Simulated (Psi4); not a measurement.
**GeH2ClO (SMILES [O][GeH2][Cl]): UB2PLYP/def2-SVPD (density fitting for correlation)**

What is the vertical ionisation energy of GeH2ClO at UB2PLYP/def2-SVPD (density fitting for correlation)? 

Program for the calculation: Psi4 1.11.

2 further runs of the same task are left out: 2 set aside as unsound or not needed.

## Step 1: Starting point

GeH2ClO: 5 atoms, total charge 0, spin state doublet. SMILES: `[O][GeH2][Cl]`. Geometry: relaxed at PBE0-D4/def2-TZVP.

Bond lengths: O1–Ge2 1.781 Å, Ge2–Cl3 2.144 Å, Ge2–H4 1.531 Å, Ge2–H5 1.531 Å. Angles: O1–Ge2–Cl3 110.8°, O1–Ge2–H4 106.5°, O1–Ge2–H5 106.5°, Cl3–Ge2–H4 108.2°, Cl3–Ge2–H5 108.2°, H4–Ge2–H5 116.7°.

## Step 2: A single-point energy at UB2PLYP/def2-SVPD (density fitting for correlation)

Input file job.json:

```json
{
  "schema_name": "qcschema_input",
  "schema_version": 1,
  "molecule": {
    "schema_name": "qcschema_molecule",
    "schema_version": 2,
    "symbols": ["O", "Ge", "Cl", "H", "H"],
    "geometry": [-0.5147614, -1.11833992, 3.07174982, 0.23375912, -0.15344576, -0.06519555, -2.54565006, 2.43793567, -1.47190768, 0.15306782, -2.53941397, -1.69886379, 2.76769288, 1.23399116, 0.08579357],
    "molecular_charge": 0,
    "molecular_multiplicity": 2,
    "fix_symmetry": "c1"
  },
  "driver": "energy",
  "model": {
    "method": "b2plyp",
    "basis": "def2-SVPD"
  },
  "keywords": {
    "reference": "uks",
    "puream": true,
    "e_convergence": 1e-09,
    "d_convergence": 1e-08,
    "scf_type": "pk",
    "dft_radial_points": 99,
    "dft_spherical_points": 590,
    "num_frozen_docc": 15,
    "maxiter": 100
  }
}
```

The run is started by

```sh
$ psi4 --qcschema job.json -n 1 --memory 2200MB
```

stdout:

```text
[...]
  Running in c1 symmetry.
[...]
  Nuclear repulsion =  264.047620417348696
[...]
  Multiplicity = 2
[...]
  Nalpha       = 30
  Nbeta        = 29
[...]
    Number of basis functions: 104
[...]
   @UKS iter   1: -2610.87615045400571   -2.36977e+00   2.27626e-02 DIIS/ADIIS
[...]
   @UKS iter  16: -2612.39297680775735   -3.18323e-12   7.08437e-09 DIIS
[...]
   @S^2 Observed:                7.554962113E-01
[...]
    Orbital Energies [Eh]
    ---------------------
    Alpha Occupied:
       1A   -401.494634     2A   -102.895364     3A    -50.815495
       4A    -45.169439     5A    -45.169001     6A    -45.168431
       7A    -19.811014     8A     -9.926298     9A     -7.571431
      10A     -7.566613    11A     -7.566423    12A     -6.688585
      13A     -4.782573    14A     -4.781038    15A     -4.778554
      16A     -1.465266    17A     -1.461311    18A     -1.457608
      19A     -1.455715    20A     -1.455350    21A     -1.130161
      22A     -0.942575    23A     -0.646891    24A     -0.542470
      25A     -0.485515    26A     -0.480927    27A     -0.450519
      28A     -0.421641    29A     -0.393855    30A     -0.384202
    Alpha Virtual:
[...]
  @UKS Final Energy: -2612.39297680775735
   => Energetics <=
    Nuclear Repulsion Energy =            264.0476204173486963
    One-Electron Energy =               -4159.5956503746056114
    Two-Electron Energy =                1338.6626093481211228
    DFT Exchange-Correlation Energy =     -55.5075561986218773
    Empirical Dispersion Energy =           0.0000000000000000
    VV10 Nonlocal Energy =                  0.0000000000000000
    Total Energy =                      -2612.3929768077573499
[...]
 Multipole Moments:
 ------------------------------------------------------------------------------------
     Multipole            Electronic (a.u.)      Nuclear  (a.u.)        Total (a.u.)
 ------------------------------------------------------------------------------------
 L = 1.  Multiply by 2.5417464519 to convert [e a0] to [Debye]
 Dipole X            :          1.8863253           -1.1800896            0.7062357
 Dipole Y            :         -1.0997334            0.8482108           -0.2515226
 Dipole Z            :         -0.4391012           -0.0640067           -0.5031079
 Magnitude           :                                                    0.9028566
[...]
```

The result, in JSON:

```text
{
 "driver": "energy",
 "model": {
  "method": "b2plyp",
  "basis": "def2-SVPD"
 },
 "success": true,
 "return_result": -2612.5668899990524,
 "properties": {
  "calcinfo_nbasis": 104,
  "calcinfo_nmo": 104,
  "calcinfo_nalpha": 30,
  "calcinfo_nbeta": 29,
  "calcinfo_natom": 5,
  "nuclear_repulsion_energy": 264.0476204173487,
  "return_energy": -2612.5668899990524,
  "scf_one_electron_energy": -4159.595650374606,
  "scf_two_electron_energy": 1338.6626093481211,
  "scf_xc_energy": -55.50755619862188,
  "scf_dipole_moment": [0.7062356695225158, -0.25152264241044775, -0.5031079174790128],
  "scf_total_energy": -2612.3929768077573,
  "scf_iterations": 16
 }
}
```

Run time: 40 s. Hardware: 1 thread of Intel Xeon Platinum 8259CL at 2.50GHz (Skylake/Cascade Lake), shared host; peak memory 0.82 GiB.

## Step 3: The singlet cation, same level

Input file calc.py:

```python
import psi4

psi4.set_memory('2200 MB')
psi4.set_num_threads(1)
psi4.set_output_file('psi4.out', False)

geom = psi4.geometry("""
1 1
O     -0.272400    -0.591800     1.625500
Ge     0.123700    -0.081200    -0.034500
Cl    -1.347100     1.290100    -0.778900
H      0.081000    -1.343800    -0.899000
H      1.464600     0.653000     0.045400
symmetry c1
no_reorient
no_com
""")

psi4.set_options({
    'basis': 'def2-SVPD',
    'puream': True,
    'e_convergence': 1e-09,
    'd_convergence': 1e-08,
    'scf_type': 'pk',
    'dft_radial_points': 99,
    'dft_spherical_points': 590,
    'num_frozen_docc': 15,
})

energy_value, wavefunction = psi4.energy("b2plyp", return_wfn=True)
print(f'b2plyp energy: {energy_value:.10f} Eh')
for k, v in sorted(psi4.core.scalar_variables().items()):
    print(f'{k:45s} {v:18.10f}')
```

The run is started by

```sh
$ python calc.py
```

psi4.out:

```text
[...]
  Running in c1 symmetry.
[...]
  Nuclear repulsion =  264.047620248749411
[...]
  Multiplicity = 1
[...]
  Nalpha       = 29
  Nbeta        = 29
[...]
    Number of basis functions: 104
[...]
   @RKS iter   1: -2610.27239749395994   -1.76601e+00   2.31021e-02 DIIS/ADIIS
[...]
   @RKS iter  16: -2611.90097182596310   -3.63798e-12   3.27360e-09 DIIS
[...]
    Orbital Energies [Eh]
    ---------------------
    Doubly Occupied:
       1A   -401.753935     2A   -103.132274     3A    -51.074953
       4A    -45.428840     5A    -45.428311     6A    -45.427991
       7A    -20.146078     8A    -10.160833     9A     -7.805729
      10A     -7.801852    11A     -7.800054    12A     -6.947085
      13A     -5.040658    14A     -5.038911    15A     -5.037528
      16A     -1.724413    17A     -1.718238    18A     -1.714851
      19A     -1.713998    20A     -1.713798    21A     -1.381177
      22A     -1.165542    23A     -0.898046    24A     -0.758182
      25A     -0.747792    26A     -0.715755    27A     -0.665721
      28A     -0.612340    29A     -0.600449
[...]
  @RKS Final Energy: -2611.90097182596310
   => Energetics <=
    Nuclear Repulsion Energy =            264.0476202487494106
    One-Electron Energy =               -4144.4230659467611986
    Two-Electron Energy =                1323.7839817749359099
    DFT Exchange-Correlation Energy =     -55.3095079028870700
    Empirical Dispersion Energy =           0.0000000000000000
    VV10 Nonlocal Energy =                  0.0000000000000000
    Total Energy =                      -2611.9009718259630972
[...]
 Multipole Moments:
 ------------------------------------------------------------------------------------
     Multipole            Electronic (a.u.)      Nuclear  (a.u.)        Total (a.u.)
 ------------------------------------------------------------------------------------
 L = 1.  Multiply by 2.5417464519 to convert [e a0] to [Debye]
 Dipole X            :         37.4095866          -36.9930897            0.4164970
 Dipole Y            :        -26.4880542           26.2824999           -0.2055542
 Dipole Z            :          3.9251169           -4.1477599           -0.2226430
 Magnitude           :                                                    0.5150652
[...]
```

On the terminal:

```text
b2plyp energy: -2612.1089954563 Eh
B2PLYP DOUBLE-HYBRID CORRECTION ENERGY             -0.2080236303
B2PLYP TOTAL ENERGY                             -2612.1089954563
CURRENT ENERGY                                  -2612.1089954563
CURRENT REFERENCE ENERGY                        -2611.9009718260
DD SOLVATION ENERGY                                 0.0000000000
DFT FUNCTIONAL TOTAL ENERGY                     -2611.9009718260
DFT TOTAL ENERGY                                -2612.1089954563
DFT VV10 ENERGY                                     0.0000000000
DFT XC ENERGY                                     -55.3095079029
DOUBLE-HYBRID CORRECTION ENERGY                    -0.2080236303
GRID ELECTRONS ALPHA                               28.9999999029
GRID ELECTRONS BETA                                28.9999999029
GRID ELECTRONS TOTAL                               57.9999998057
NUCLEAR REPULSION ENERGY                          264.0476202487
ONE-ELECTRON ENERGY                             -4144.4230659468
PCM POLARIZATION ENERGY                             0.0000000000
PE ENERGY                                           0.0000000000
SCF ITERATION ENERGY                            -2611.9009718260
SCF ITERATIONS                                     16.0000000000
SCF TOTAL ENERGY                                -2611.9009718260
TWO-ELECTRON ENERGY                              1323.7839817749
XC GRID RADIAL POINTS                              99.0000000000
XC GRID SPHERICAL POINTS                          590.0000000000
XC GRID TOTAL POINTS                           280294.0000000000
```

It took 23 s on 1 thread of Intel Xeon Platinum 8259CL at 2.50GHz (Skylake/Cascade Lake), shared host; peak memory 0.82 GiB.

## Step 4: Results

At UB2PLYP/def2-SVPD (density fitting for correlation), 15 core orbitals frozen:

| quantity | value |
| --- | --- |
| doublet GeH2ClO: total energy | -2612.56689 Eh |
| doublet GeH2ClO: HOMO energy (SCF part's orbitals) (highest over α and β) | -10.45 eV |
| doublet GeH2ClO: LUMO energy (SCF part's orbitals) (lowest over α and β) | -2.49 eV |
| doublet GeH2ClO: ⟨S²⟩ | 0.755 |
| singlet cation: total energy | -2612.10900 Eh |
| singlet cation: HOMO energy (SCF part's orbitals) | -16.34 eV |
| singlet cation: LUMO energy (SCF part's orbitals) | -13.23 eV |
| singlet cation: HOMO–LUMO gap (SCF part's orbitals) | 3.11 eV |
| vertical ionisation energy (to the singlet cation) | 12.460 eV |

In words: Removing an electron at fixed nuclei costs 12.46 eV (1202 kJ/mol). Only the singlet of the ionised species was computed; a triplet could lie lower.
